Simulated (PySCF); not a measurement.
**SiF3 (trifluorosilyl): U-wB97X-V/STO-3G**

What is the vertical doublet–quartet gap of SiF3 (trifluorosilyl) at U-wB97X-V/STO-3G? Input form: a Python script.

The calculation is run with PySCF 2.14.0.

20 further runs of the same task are left out: 9 that didn't finish, 11 set aside as unsound or not needed.

**1. The structure to begin with**

SiF3: 4 atoms, total charge 0, spin state doublet. SMILES: `F[Si](F)F`. Geometry: relaxed at GFN2-xTB.

Bond lengths: F1–Si2 1.590 Å, Si2–F3 1.590 Å, Si2–F4 1.590 Å. Angles: F1–Si2–F3 104.5°, F1–Si2–F4 104.3°, F3–Si2–F4 104.5°.

**2. A single-point energy at U-wB97X-V/STO-3G**

The input, input.py:

```python
from pyscf import gto, dft

molecule = gto.M(
    atom=[
    ('F', (0.787890, -0.508980, 1.119030)),
    ('Si', (-0.325240, 0.244050, 0.268860)),
    ('F', (-0.962750, -0.889100, -0.646850)),
    ('F', (0.500100, 1.154030, -0.741040)),
],
    basis='sto-3g',
    max_memory=1860,
    spin=1,
    verbose=3,
)

mf = dft.UKS(molecule)
mf.xc = 'wb97x-v'
mf.grids.level = 5
mf.conv_tol = 1e-10
mf.nlcgrids.level = 1
mf.kernel()
if not mf.converged:
    mf = mf.newton().run(mf.mo_coeff, mf.mo_occ)

e_final = mf.e_tot
print('Final energy', e_final)
```

Command:

```bash
$ OMP_NUM_THREADS=1 python input.py
```

Log:

```text
WARN: HOMO -0.205182652376684 >= LUMO -0.205182652376686

converged SCF energy = -581.194642910352  <S^2> = 0.75367623  2S+1 = 2.0036729
Final energy -581.1946429103516
```

Wall time 28 s (1 thread of Arm Neoverse V1, shared host); peak memory 0.23 GiB.

**3. The quartet, same level**

The input, run.py:

```python
from pyscf import gto, dft

mol = gto.M(
    atom='''
F      1.488896    -0.961833     2.114660
Si    -0.614615     0.461188     0.508072
F     -1.819334    -1.680155    -1.222369
F      0.945052     2.180801    -1.400363
''',
    unit='bohr',
    verbose=3,
    spin=3,
    basis='sto-3g',
    max_memory=1860,
)

myscf = dft.UKS(mol, xc='wb97x-v')
myscf.conv_tol = 1e-10
myscf.nlcgrids.level = 1
myscf.grids.level = 5
myscf.kernel()
if not myscf.converged:
    myscf = myscf.newton().run(myscf.mo_coeff, myscf.mo_occ)

energy = myscf.e_tot
print('E = %.10f Eh' % energy)
```

Command:

```bash
$ OMP_NUM_THREADS=1 python run.py
```

Log:

```text
WARN: HOMO 0.235141425273968 >= LUMO -0.563389772411473

WARN: HOMO 0.223013955568334 >= LUMO 0.0287850206483173

WARN: HOMO 0.21789969070009 >= LUMO -0.0266000298686933

WARN: HOMO 0.217875732062978 >= LUMO -0.0274399940556819

WARN: HOMO 0.217237032086841 >= LUMO -0.0278258108515848

WARN: HOMO 0.216921179012216 >= LUMO -0.0278306519266078

WARN: HOMO 0.216896976349228 >= LUMO -0.0274261633304607

WARN: HOMO 0.216379239467009 >= LUMO -0.0272188639183872

WARN: HOMO 0.21746110981423 >= LUMO -0.0281421178733208

WARN: HOMO 0.217456851136628 >= LUMO -0.0281381010272244

WARN: HOMO 0.217455216625268 >= LUMO -0.0281512437638098

WARN: HOMO 0.21745676853368 >= LUMO -0.0281563374516456

WARN: HOMO 0.217416841259371 >= LUMO -0.0281159070081204

WARN: HOMO 0.217470332063249 >= LUMO -0.02817195447874

WARN: HOMO 0.217448055926107 >= LUMO -0.0281454536411471

WARN: HOMO 0.217450315391482 >= LUMO -0.0281456880800126

WARN: HOMO 0.217449870950043 >= LUMO -0.0281450545624063

WARN: HOMO 0.217450043267687 >= LUMO -0.0281470710830095

WARN: HOMO 0.217450203270283 >= LUMO -0.0281466993759677

WARN: HOMO 0.217450622761598 >= LUMO -0.0281460749204805

WARN: HOMO 0.217450617735122 >= LUMO -0.0281482386017509

WARN: HOMO 0.217450629157318 >= LUMO -0.0281470198852783

WARN: HOMO 0.217450992770237 >= LUMO -0.0281465486186099

WARN: HOMO 0.217455071713456 >= LUMO -0.0281312032259651

WARN: HOMO 0.217454109897593 >= LUMO -0.0281373116628127

WARN: HOMO 0.217452892325984 >= LUMO -0.028146848225565

WARN: HOMO 0.217452196836702 >= LUMO -0.0281479822627402

WARN: HOMO 0.217452123809811 >= LUMO -0.0281480831144428

WARN: HOMO 0.217452074099931 >= LUMO -0.028149469992405

WARN: HOMO 0.217452083528355 >= LUMO -0.0281493995146727

converged SCF energy = -580.692016444684  <S^2> = 3.7547398  2S+1 = 4.0023692
E = -580.6920164447 Eh
```

Run time: 64 s. Hardware: 1 thread of Arm Neoverse V1, shared host; peak memory 0.23 GiB.

**4. Results**

Level: U-wB97X-V/STO-3G.

| quantity | value |
| --- | --- |
| doublet: total energy | -581.19464 Eh |
| doublet: dipole moment | 1.06 D |
| doublet: HOMO energy (highest over α and β) | -5.07 eV |
| doublet: LUMO energy (lowest over α and β) | 3.21 eV |
| doublet: ⟨S²⟩ | 0.754 |
| quartet: total energy | -580.69202 Eh |
| quartet: dipole moment | 1.70 D |
| quartet: ⟨S²⟩ | 3.755 |
| vertical energy of the quartet above the doublet | 13.677 eV |

**Reading.** At this shape the quartet lies 13.68 eV (315 kcal/mol) above the doublet. In a minimal basis such a difference can be off by several eV, whatever the method. Mulliken charges (quartet) run from -0.13 on F3 to +0.37 on Si2; they depend strongly on the basis.
